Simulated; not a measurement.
# TeW: magnetic order and moments

Aim, for TeW: relax the cell, then find which magnetic order is lowest.

Program: an electronic-structure code. Level of theory: DFT PBEsol, scalar-relativistic, plane waves, PAW. These are calculated values, not measurements.

## (1) The starting structure

Symmetry: Pm-3m, No. 221, cubic system. The conventional cell has a = 3.371 Å, b = 3.371 Å, c = 3.371 Å, α = 90.00°, β = 90.00°, γ = 90.00°. W (site symmetry m-3m) is surrounded by 8 Te at 2.92 Å. Te (site symmetry m-3m) is surrounded by 8 W at 2.92 Å.

As a file:

```cif
data_structure
_symmetry_space_group_name_H-M 'P 1'
_symmetry_Int_Tables_number 1
_cell_length_a 3.3705
_cell_length_b 3.3705
_cell_length_c 3.3705
_cell_angle_alpha 90.000
_cell_angle_beta 90.000
_cell_angle_gamma 90.000
_cell_volume 38.29
loop_
_atom_site_label
_atom_site_type_symbol
_atom_site_fract_x
_atom_site_fract_y
_atom_site_fract_z
_atom_site_occupancy
W1 W 0.00000 0.00000 0.00000 1
Te1 Te 0.50000 0.50000 0.50000 1
```

This is a hypothetical structure, made by putting the elements on a prototype's sites.

## (2) Probe: one point at the start

Contents of input.yaml:

```yaml
crystal:
  lattice:
    - [3.3705277357, 0.0, 0.0]
    - [0.0, 3.3705277357, 0.0]
    - [0.0, 0.0, 3.3705277357]
  atoms:
    - { symbol: W, position: [0.0, 0.0, 0.0], spin: 1.0 }
    - { symbol: Te, position: [0.5, 0.5, 0.5] }
basis:
  ecutwfc: 420
kpoints:
  mp_grid: { grid: [6, 6, 6] }
hamiltonian:
  xc: pbesol
scf:
  occupations: { method: gaussian, width: 0.1 }
  lower_state_search: "off"
output:
  forces: true
  stress: true
  eigenvalues: true
  populations: true
magnetization:
  spin_polarized: true
```

Launch:

```
dft run input.yaml --threads 1 --pin off --max-ram 2560MiB --backend cpu --events-out ev --progress --plain --runs-dir out
```

The log of the run (excerpt; [...] marks lines left out):

```text
[...]
SCF converged after 16 iterations
Magnetization: 0.0000 μB (15.0000 up, 15.0000 down)
Absolute magnetization: 0.0000 μB (∫|ρ↑−ρ↓|, with the PAW one-centre terms)
Spin contamination: 0.0000 ħ² per cell (⟨S²⟩ above its minimum at these occupations)
Per-site moments (μB) at R_I (Å): [(2.0589523379426226e-5, 1.20407209035145), (-1.0602349392440592e-6, 1.20407209035145)]
Free energy (F): -17156.665229 eV
[...]
E sigma→0 (E₀):  -17156.659785 eV
Entropy (-TS):   -0.010888 eV (-5.444 meV/atom)
Fermi energy:    18.804835 eV
[...]
--- Forces (eV/Å), atoms counted from 1 ---
  atom   1  W     -0.00000000     0.00000000     0.00000000
  atom   2  Te     0.00000000    -0.00000000    -0.00000000
[...]
--- Stress (GPa, compression-positive) ---
      -10.622318      -0.000000       0.000000
        0.000000     -10.622318       0.000000
        0.000000       0.000000     -10.622318
  P = ⅓ Tr σ = -10.6223 GPa (-106.223 kbar)
--- Band table (eV; the first three rows and the last of 40) ---
  k-point 0 ↑: bands = ["-55.4623", "-19.6527", "-19.6527", "-19.6527", "-19.1471", "-19.1471", "-19.1091", "-19.1091", "-19.1091", "3.6219", "15.4705", "15.4705", "17.3818", "17.3818", "17.3818", "19.3022", "19.3022", "19.3022", "20.8783", "27.3096"]
[...]
--- Löwdin populations: 2 sites ---
  site symbol       q [e]    m [muB]
     0      W     14.0948     0.0000
     1     Te     15.6302    -0.0000
  spilling = 0.009167 (of n_electrons = 30.000000)
```

It took 3.6 s on 1 thread of Arm Neoverse V2, shared host; peak memory 0.3 GiB.

By site:

```
atom  Löwdin electrons
  W1             14.09
 Te2             15.63
```

The Löwdin counts miss 0.28 of the 30 electrons, which the atomic orbitals do not span, so they are no charges.

The probe gives pressure -10.6 GPa, largest force 0.00 eV/Å, gap on this mesh none (metal). Stress or forces are large, so a loose relaxation on a coarse mesh comes first.

## (3) Rough relaxation on the coarse mesh

Contents of input.yaml:

```yaml
crystal:
  lattice:
    - [3.3705277357, 0.0, 0.0]
    - [0.0, 3.3705277357, 0.0]
    - [0.0, 0.0, 3.3705277357]
  atoms:
    - { symbol: W, position: [0.0, 0.0, 0.0] }
    - { symbol: Te, position: [0.5, 0.5, 0.5] }
basis:
  ecutwfc: 420
kpoints:
  mp_grid: { grid: [6, 6, 6] }
hamiltonian:
  xc: pbesol
scf:
  occupations: { method: gaussian, width: 0.1 }
output:
  forces: true
  stress: true
  eigenvalues: true
relax:
  adjacent_minimum: "off"
  f_tol: 0.05
  max_steps: 80
  cell: { stress_tol: 0.5 }
```

Launch:

```
dft run input.yaml --threads 1 --pin off --max-ram 2560MiB --backend cpu --events-out ev --progress --plain --runs-dir out
```

The log of the run:

```text
Warning: RAYON_NUM_THREADS=1 ignored (pool sized by the plan → 1); use --threads N
Engine: dft, aarch64-unknown-linux-gnu
Pseudopotentials: kind: paw
Pseudopotential: W, paw, valence charge 14, recommended cutoff 420 eV (normal), W.paw
Pseudopotential: Te, paw, valence charge 16, recommended cutoff 420 eV (normal), Te.paw
Functional definition: PBEsol
  exchange = pbesol_x
  correlation = pbesol_c
Crystal: 2 atoms, lattice volume = 38.291 Å³
Basis set: ecut = 420 eV, 739 PW (Γ), exchange–correlation on 48×48×48 points (8 copies of the dense FFT grid, shifted against one another)
Bands: 19, of which v1, the nominal top of the filled ones, is band 15 counted from 1 (14 counted from 0)
Symmetry: 48 space group operations
Space group: Pm-3m (ITA 221), of the structure as read, at distance tolerance 3.4e-5 Å
k-points: 20 of 216
Non-local potential: W, projectors of the file, l = 0: 3, l = 1: 2, l = 2: 2, l = 3: 1
Non-local potential: Te, projectors of the file, l = 0: 2, l = 1: 2, l = 2: 2, l = 3: 2
PAW form: soft (Blöchl's): semilocal exchange-correlation on the pseudo side does not see the compensation charge
PAW frozen core: W, regenerated for the run's functional, and the local potential with it (the file was generated under x = pbe(κ = 0.804, μ = 0.2195149727645171), c = pbe(β = 0.06672455060314922))
PAW frozen core: Te, regenerated for the run's functional, and the local potential with it (the file was generated under x = pbe(κ = 0.804, μ = 0.2195149727645171), c = pbe(β = 0.06672455060314922))
PAW one-centre angular grid: W, 590 points (default); XC on 64 Gauss nodes
PAW one-centre angular grid: Te, 590 points (default); XC on 64 Gauss nodes
Initial density: superposition of atomic densities (neutral atoms: chi_scale 0, normalization atom), corrected by the library's trained network
Initial wavefunctions: pseudopotential atomic-orbital guess
Functional: x = pbesol(κ = 0.804, μ = 0.12345679012345678), c = pbesol(β = 0.046)
SCF iter   1: F=—  HF=-17156.668224 eV  |F-HF|=—  |Δ(HF+E_count)|=         —  Δρ=6.60e-3  dr2=1.48e-2  ethr=1.77e-3  ⟨swp⟩=5.2  Hψ=1947  notcnv=0
preconditioner: auto → none  [insulator: Δε(μ)=0.200 eV  Ē_g=7.676 eV  σ=0.100 eV  W_gap=0.56  n_scr=6 (ndim 8)  ℏωp=20.8 eV  f_vac=0.000  D(μ)=2.21/eV (n_scr^D=26)  ε∞_Penn≈8.3]
SCF iter   2: F=—  HF=-17156.665560 eV  |F-HF|=—  |Δ(HF+E_count)|=   2.66e-3  Δρ=2.86e-3  dr2=2.40e-3  ethr=4.94e-5  ⟨swp⟩=1.1  Hψ=541  notcnv=0
SCF iter   3: F=—  HF=-17156.665244 eV  |F-HF|=—  |Δ(HF+E_count)|=   3.17e-4  Δρ=2.77e-4  dr2=1.09e-5  ethr=8.00e-6  ⟨swp⟩=2.0  Hψ=439  notcnv=0
SCF iter   4: F=—  HF=-17156.665229 eV  |F-HF|=—  |Δ(HF+E_count)|=   1.48e-5  Δρ=6.29e-5  dr2=5.24e-7  ethr=3.65e-8  ⟨swp⟩=2.0  Hψ=571  notcnv=0
iter 5 did not close the SCF: its close was put off for the readings that it lacked (scf_convergence_deferred on its scf_iter line)
SCF iter   5: F=-17156.665229 eV  HF=-17156.665229 eV  |F-HF|=2.65e-8  |Δ(HF+E_count)|=   3.28e-7  Δρ=7.74e-6  dr2=3.42e-8  ethr=1.75e-9  ⟨swp⟩=1.7  Hψ=433  notcnv=0
SCF iter   6: F=-17156.665229 eV  HF=-17156.665229 eV  |F-HF|=5.46e-11  |Δ(HF+E_count)|=   4.65e-9  Δρ=7.18e-7  dr2=1.23e-10  ethr=1.14e-10  ⟨swp⟩=3.4  Hψ=1288  notcnv=0
SCF 1 converged in 6 iterations: F = -17156.665229 eV  dr2 = 1.23e-10
relax step   1: F+E_penalty+E_count = -17156.66522902 eV  Δ(F+E_penalty+E_count) = +0.000e0 eV  max|allowed force component| = 3.090e-30 eV/Å  Δτ_max = 0.0000 Å  P = -10.622 GPa  Ω = 38.291 Å³  (6 SCF iters, dr2 threshold 1.00e-7 eV, accepted)
Crystal: 2 atoms, lattice volume = 32.959 Å³
Basis set: ecut = 420 eV, 619 PW (Γ), exchange–correlation on 48×48×48 points (8 copies of the dense FFT grid, shifted against one another)
Initial density: handed on by an earlier stage of this run
Initial wavefunctions: those handed on with the density
iter 1 solved again at ethr=1.74e-4 eV; its pass at ethr=3.10e-3 eV (dr2=5.21e-2 eV) is discarded
SCF iter   1: F=—  HF=-17156.578163 eV  |F-HF|=—  |Δ(HF+E_count)|=         —  Δρ=9.55e-3  dr2=5.29e-2  ethr=1.74e-4  ⟨swp⟩=1.0  Hψ=2169  notcnv=0
preconditioner: auto → none  [metal: Δε(μ)=0.078 eV  Ē_g=8.773 eV  σ=0.100 eV  W_gap=0.41  n_scr=6 (ndim 8)  ℏωp=22.4 eV  f_vac=0.000  D(μ)=2.66/eV (n_scr^D=26)]
SCF iter   2: F=—  HF=-17156.568325 eV  |F-HF|=—  |Δ(HF+E_count)|=   9.84e-3  Δρ=3.91e-3  dr2=9.38e-3  ethr=1.74e-4  ⟨swp⟩=1.1  Hψ=390  notcnv=0
SCF iter   3: F=—  HF=-17156.566288 eV  |F-HF|=—  |Δ(HF+E_count)|=   2.04e-3  Δρ=3.66e-4  dr2=4.97e-5  ethr=3.13e-5  ⟨swp⟩=2.0  Hψ=459  notcnv=0
SCF iter   4: F=—  HF=-17156.566285 eV  |F-HF|=—  |Δ(HF+E_count)|=   2.40e-6  Δρ=7.67e-5  dr2=6.93e-7  ethr=1.66e-7  ⟨swp⟩=2.0  Hψ=493  notcnv=0
iter 5 did not close the SCF: its close was put off for the readings that it lacked (scf_convergence_deferred on its scf_iter line)
SCF iter   5: F=-17156.566285 eV  HF=-17156.566285 eV  |F-HF|=2.09e-9  |Δ(HF+E_count)|=   9.19e-8  Δρ=1.72e-5  dr2=2.96e-8  ethr=2.31e-9  ⟨swp⟩=2.0  Hψ=651  notcnv=0
SCF iter   6: F=-17156.566285 eV  HF=-17156.566285 eV  |F-HF|=4.37e-11  |Δ(HF+E_count)|=   4.99e-9  Δρ=1.27e-6  dr2=2.59e-10  ethr=9.88e-11  ⟨swp⟩=3.0  Hψ=1549  notcnv=0
SCF 2 converged in 6 iterations: F = -17156.566285 eV  dr2 = 2.59e-10
relax step   2: F+E_penalty+E_count = -17156.56628539 eV  Δ(F+E_penalty+E_count) = +9.894e-2 eV  max|allowed force component| = 4.733e-30 eV/Å  Δτ_max = 0.0000 Å  P = +21.131 GPa  Ω = 32.959 Å³  energy of the carried Pulay correction = +1.671e-3 eV  (6 SCF iters, dr2 threshold 2.00e-7 eV, rejected (line search))
Crystal: 2 atoms, lattice volume = 36.325 Å³
iter 1 solved again at ethr=9.82e-5 eV; its pass at ethr=3.10e-3 eV (dr2=2.95e-2 eV) is discarded
SCF iter   1: F=—  HF=-17156.752392 eV  |F-HF|=—  |Δ(HF+E_count)|=         —  Δρ=6.40e-3  dr2=2.96e-2  ethr=9.82e-5  ⟨swp⟩=1.0  Hψ=2211  notcnv=0
preconditioner: auto → none  [insulator: Δε(μ)=0.196 eV  Ē_g=8.091 eV  σ=0.100 eV  W_gap=0.54  n_scr=6 (ndim 8)  ℏωp=21.3 eV  f_vac=0.000  D(μ)=2.13/eV (n_scr^D=18)  ε∞_Penn≈8.0]
SCF iter   2: F=—  HF=-17156.746407 eV  |F-HF|=—  |Δ(HF+E_count)|=   5.99e-3  Δρ=2.45e-3  dr2=4.08e-3  ethr=9.82e-5  ⟨swp⟩=1.6  Hψ=407  notcnv=0
SCF iter   3: F=—  HF=-17156.745548 eV  |F-HF|=—  |Δ(HF+E_count)|=   8.59e-4  Δρ=2.08e-4  dr2=1.14e-5  ethr=1.36e-5  ⟨swp⟩=2.0  Hψ=459  notcnv=0
SCF iter   4: F=—  HF=-17156.745556 eV  |F-HF|=—  |Δ(HF+E_count)|=   7.52e-6  Δρ=5.36e-5  dr2=3.73e-7  ethr=3.81e-8  ⟨swp⟩=2.6  Hψ=676  notcnv=0
SCF iter   5: F=—  HF=-17156.745554 eV  |F-HF|=—  |Δ(HF+E_count)|=   1.77e-6  Δρ=1.33e-5  dr2=2.02e-8  ethr=1.24e-9  ⟨swp⟩=2.0  Hψ=677  notcnv=0
SCF iter   6: F=-17156.745554 eV  HF=-17156.745554 eV  |F-HF|=1.53e-10  |Δ(HF+E_count)|=   1.26e-8  Δρ=8.40e-7  dr2=1.73e-10  ethr=6.67e-12  ⟨swp⟩=5.7  Hψ=1571  notcnv=0
SCF 3 converged in 6 iterations: F = -17156.745554 eV  dr2 = 1.73e-10
relax step   3: F+E_penalty+E_count = -17156.74555398 eV  Δ(F+E_penalty+E_count) = -8.032e-2 eV  max|allowed force component| = 2.630e-30 eV/Å  Δτ_max = 0.0000 Å  P = -1.916 GPa  Ω = 36.325 Å³  energy of the carried Pulay correction = +5.741e-4 eV  (6 SCF iters, accepted)
Crystal: 2 atoms, lattice volume = 35.971 Å³
iter 1 solved again at ethr=7.20e-7 eV; its pass at ethr=3.10e-3 eV (dr2=2.16e-4 eV) is discarded
SCF iter   1: F=—  HF=-17156.747886 eV  |F-HF|=—  |Δ(HF+E_count)|=         —  Δρ=5.79e-4  dr2=2.33e-4  ethr=7.20e-7  ⟨swp⟩=2.0  Hψ=2073  notcnv=0
preconditioner: auto → none  [metal: Δε(μ)=0.129 eV  Ē_g=8.122 eV  σ=0.100 eV  W_gap=0.47  n_scr=6 (ndim 8)  ℏωp=21.4 eV  f_vac=0.000  D(μ)=2.14/eV (n_scr^D=18)]
SCF iter   2: F=—  HF=-17156.747842 eV  |F-HF|=—  |Δ(HF+E_count)|=   4.38e-5  Δρ=2.23e-4  dr2=3.25e-5  ethr=7.20e-7  ⟨swp⟩=1.6  Hψ=410  notcnv=0
SCF iter   3: F=—  HF=-17156.747835 eV  |F-HF|=—  |Δ(HF+E_count)|=   7.29e-6  Δρ=2.17e-5  dr2=1.92e-7  ethr=1.08e-7  ⟨swp⟩=2.0  Hψ=450  notcnv=0
iter 4 did not close the SCF: its close was put off for the readings that it lacked (scf_convergence_deferred on its scf_iter line)
SCF iter   4: F=-17156.747835 eV  HF=-17156.747835 eV  |F-HF|=2.05e-9  |Δ(HF+E_count)|=   2.31e-9  Δρ=5.48e-6  dr2=2.99e-9  ethr=6.42e-10  ⟨swp⟩=2.5  Hψ=593  notcnv=0
iter 5 did not close the SCF: its close was put off for the readings that it lacked (scf_convergence_deferred on its scf_iter line)
SCF iter   5: F=-17156.747835 eV  HF=-17156.747835 eV  |F-HF|=1.46e-11  |Δ(HF+E_count)|=   2.44e-9  Δρ=1.21e-6  dr2=1.77e-10  ethr=9.96e-12  ⟨swp⟩=2.0  Hψ=645  notcnv=0
SCF iter   6: F=-17156.747835 eV  HF=-17156.747835 eV  |F-HF|=3.64e-12  |Δ(HF+E_count)|=  7.28e-11  Δρ=7.89e-8  dr2=7.39e-13  ethr=1.00e-12  ⟨swp⟩=1.0  Hψ=992  notcnv=0
SCF 4 converged in 6 iterations: F = -17156.747835 eV  dr2 = 7.39e-13
relax step   4: F+E_penalty+E_count = -17156.74783494 eV  Δ(F+E_penalty+E_count) = -2.281e-3 eV  max|allowed force component| = 2.892e-30 eV/Å  Δτ_max = 0.0000 Å  P = -0.029 GPa  Ω = 35.971 Å³  energy of the carried Pulay correction = +6.825e-4 eV  (6 SCF iters, dr2 threshold 2.00e-7 eV, accepted)
Initial wavefunctions: pseudopotential atomic-orbital guess (no wavefunctions were taken with the density)
iter 1 solved again at ethr=5.03e-9 eV; its pass at ethr=3.10e-3 eV (dr2=1.51e-6 eV) is discarded
SCF iter   1: F=—  HF=-17156.747093 eV  |F-HF|=—  |Δ(HF+E_count)|=         —  Δρ=1.11e-4  dr2=6.40e-7  ethr=5.03e-9  ⟨swp⟩=3.4  Hψ=3123  notcnv=0
preconditioner: auto → none  [metal: Δε(μ)=0.134 eV  Ē_g=8.126 eV  σ=0.100 eV  W_gap=0.48  n_scr=6 (ndim 8)  ℏωp=21.4 eV  f_vac=0.000  D(μ)=2.13/eV (n_scr^D=18)]
SCF iter   2: F=—  HF=-17156.747095 eV  |F-HF|=—  |Δ(HF+E_count)|=   1.58e-6  Δρ=5.29e-5  dr2=1.37e-7  ethr=2.13e-9  ⟨swp⟩=2.5  Hψ=615  notcnv=0
SCF iter   3: F=—  HF=-17156.747095 eV  |F-HF|=—  |Δ(HF+E_count)|=   4.80e-8  Δρ=7.47e-6  dr2=2.82e-9  ethr=4.57e-10  ⟨swp⟩=2.8  Hψ=673  notcnv=0
iter 4 did not close the SCF: its close was put off for the readings that it lacked (scf_convergence_deferred on its scf_iter line)
SCF iter   4: F=-17156.747095 eV  HF=-17156.747095 eV  |F-HF|=2.91e-11  |Δ(HF+E_count)|=   2.55e-9  Δρ=1.03e-6  dr2=1.11e-10  ethr=9.40e-12  ⟨swp⟩=2.8  Hψ=701  notcnv=0
iter 5 did not close the SCF: its close was put off for the readings that it lacked (scf_convergence_deferred on its scf_iter line)
SCF iter   5: F=-17156.747095 eV  HF=-17156.747095 eV  |F-HF|=3.64e-12  |Δ(HF+E_count)|=  3.64e-11  Δρ=2.03e-8  dr2=5.88e-14  ethr=1.00e-12  ⟨swp⟩=1.0  Hψ=380  notcnv=0
SCF iter   6: F=-17156.747095 eV  HF=-17156.747095 eV  |F-HF|=3.64e-12  |Δ(HF+E_count)|=    0.00e0  Δρ=3.90e-9  dr2=4.63e-15  ethr=1.00e-12  ⟨swp⟩=1.1  Hψ=844  notcnv=0
SCF 5 converged in 6 iterations: F = -17156.747095 eV  dr2 = 4.63e-15
relax step   5: F+E_penalty+E_count = -17156.74709461 eV  Δ(F+E_penalty+E_count) = +7.403e-4 eV  max|allowed force component| = 3.287e-30 eV/Å  Δτ_max = 0.0000 Å  P = -0.025 GPa  Ω = 35.971 Å³  stress off target by 2.55e-2 GPa  SCF on the basis re-selected at this cell (its energy is not comparable with the rows above)  (6 SCF iters)
basis re-selected at this cell: Δ(F+E_penalty+E_count) = +7.403e-4 eV, ΔP = +0.004 GPa vs the last step (what re-selecting the basis moved, of the pressure what is left beyond the Pulay correction that the steps carried, after the strain that the cell walked since its last selection, with what the two solves' SCF thresholds leave and, on support functions, any second-order correction that the steps lacked; it is no measure of the basis error at this ecutwfc). This SCF's stress stands 2.55e-2 GPa from its target on what of the cell is left free (relax.cell.stress_tol is 5.00e-1 GPa) and its largest allowed force component is 3.29e-30 eV/Å (relax.f_tol is 5.00e-2 eV/Å): within both
SCF converged after 6 iterations
Free energy (F): -17156.747095 eV
Harris-Foulkes:  -17156.747095 eV  (|F-HF|=3.64e-12)
Internal energy: -17156.736456 eV  (E = F + TS)
E sigma→0 (E₀):  -17156.741775 eV
Entropy (-TS):   -0.010639 eV (-5.319 meV/atom)
Fermi energy:    20.241216 eV
--- Per-component energies (eV) ---
  E_band       = -215.707565
  E_kinetic    = 637.032672
  E_local      = -1301.151754  (includes V_loc(G=0)·N_el)
  E_nonlocal   = -302.469201
  E_hartree    = 803.419065
  E_xc         = -390.510833
  E_vxc        = -345.544404  (∫ρ·V_xc dr)
  E_paw        = -13022.916489  (= ΣΔE_a)
  E_vpaw       = -510.412735  (= ΣTr[D̂ρ^β])
  E_aug_tail   = -0.000272  (compensation charges beyond the density's cutoff)
  E_ewald      = -3580.736250
  E_core_change = 0.596607  (= ΣΔE_core)
  E_smearing   = -0.010639  (= −TS)
  E_closure    = -0.000000  (closes the sum)
  Σ components = -17156.747095   (vs F -17156.747095, Δ=0.00e0)
--- Forces (eV/Å), atoms counted from 1 ---
  atom   1  W     -0.00000000    -0.00000000     0.00000000
  atom   2  Te    -0.00000000    -0.00000000    -0.00000000
  max |Σ_I F_I| component: 7.10e-30 eV/Å
--- Stress (GPa, compression-positive) ---
       -0.025466       0.000000      -0.000000
        0.000000      -0.025466      -0.000000
       -0.000000      -0.000000      -0.025466
  P = ⅓ Tr σ = -0.0255 GPa (-0.255 kbar)
--- Band table (eV; the first three rows and the last of 20) ---
  k-point 0: bands = ["-53.9244", "-18.1401", "-18.1401", "-18.1401", "-17.7820", "-17.7820", "-17.7350", "-17.7350", "-17.7350", "4.5344", "16.5836", "16.5836", "18.8426", "18.8426", "18.8426", "20.7962", "20.7962", "20.7962", "23.0003"]
  k-point 1: bands = ["-53.9232", "-18.1852", "-18.1599", "-18.1599", "-17.7815", "-17.7661", "-17.7346", "-17.7132", "-17.7132", "4.9336", "15.1151", "16.7519", "18.0177", "18.0177", "18.9161", "20.8307", "21.9357", "21.9357", "24.6621"]
  k-point 2: bands = ["-53.9207", "-18.2718", "-18.1949", "-18.1949", "-17.7805", "-17.7371", "-17.7337", "-17.6744", "-17.6744", "5.9956", "12.3309", "17.0865", "17.0865", "17.1379", "20.6125", "20.9013", "23.9288", "23.9288", "25.5042"]
  k-point 19: bands = ["-53.9097", "-18.3743", "-18.3743", "-18.3743", "-17.7117", "-17.7117", "-17.6343", "-17.6343", "-17.6343", "9.8845", "12.7977", "12.7977", "12.7977", "21.6393", "21.6393", "21.6393", "22.6752", "22.6752", "24.7029"]
--- Relaxed structure (4 steps of the walk, 3 accepted, 1 SCFs on fresh bases) ---
  F+E_penalty+E_count = -17156.74709461 eV   max|allowed force component| = 3.287e-30 eV/Å   (the final SCF, on the basis selected at the relaxed cell)
  cell:  # Å, volume = 35.9708 Å³
    - [3.3010346873578293, 5.456801509097168e-34, -9.62964972193618e-35]
    - [5.456801509097168e-34, 3.3010346873578293, 0.0]
    - [-4.81482486096809e-34, 0.0, 3.3010346873578293]
  atoms:
    - { symbol: W, position: [-4.601404856226171e-48, 1.3533543694782856e-49, 2.706708738956571e-49] }
    - { symbol: Te, position: [0.5, 0.5, 0.5] }
```

It took 5 s on 1 thread of Arm Neoverse V2, shared host; peak memory 0.3 GiB.

Step by step:

| step | energy from step 1 (eV/cell) | largest force component (eV/Å) | pressure (GPa) | volume (Å³) |
| --- | --- | --- | --- | --- |
| 1 | 0.0000 | 0.0000 | -10.62 | 38.29 |
| 2 | 0.0989 | 0.0000 | 21.13 | 32.96 |
| 3 | -0.0803 | 0.0000 | -1.92 | 36.33 |
| 4 | -0.0826 | 0.0000 | -0.03 | 35.97 |
| 5 | -0.0819 | 0.0000 | -0.03 | 35.97 |

Step 1 is the start. Step 5 repeats the geometry before it on a plane-wave basis chosen anew for that cell, so its energy need not be comparable with the rows above. Step 2 was tried and not accepted.

|  | before | after | change |
| --- | --- | --- | --- |
| a (Å) | 3.371 | 3.301 | -2.1 % |
| b (Å) | 3.371 | 3.301 | -2.1 % |
| c (Å) | 3.371 | 3.301 | -2.1 % |
| volume (Å³/atom) | 19.15 | 17.99 | -6.1 % |
| shortest distance (Å) | 2.919 | 2.859 | -2.1 % |
| space group (0.01 Å) | Pm-3m | Pm-3m | same |

The run keeps the 48 symmetry operations of the start, so it could not have lowered the symmetry.

(Continued in part 2 of 2.)
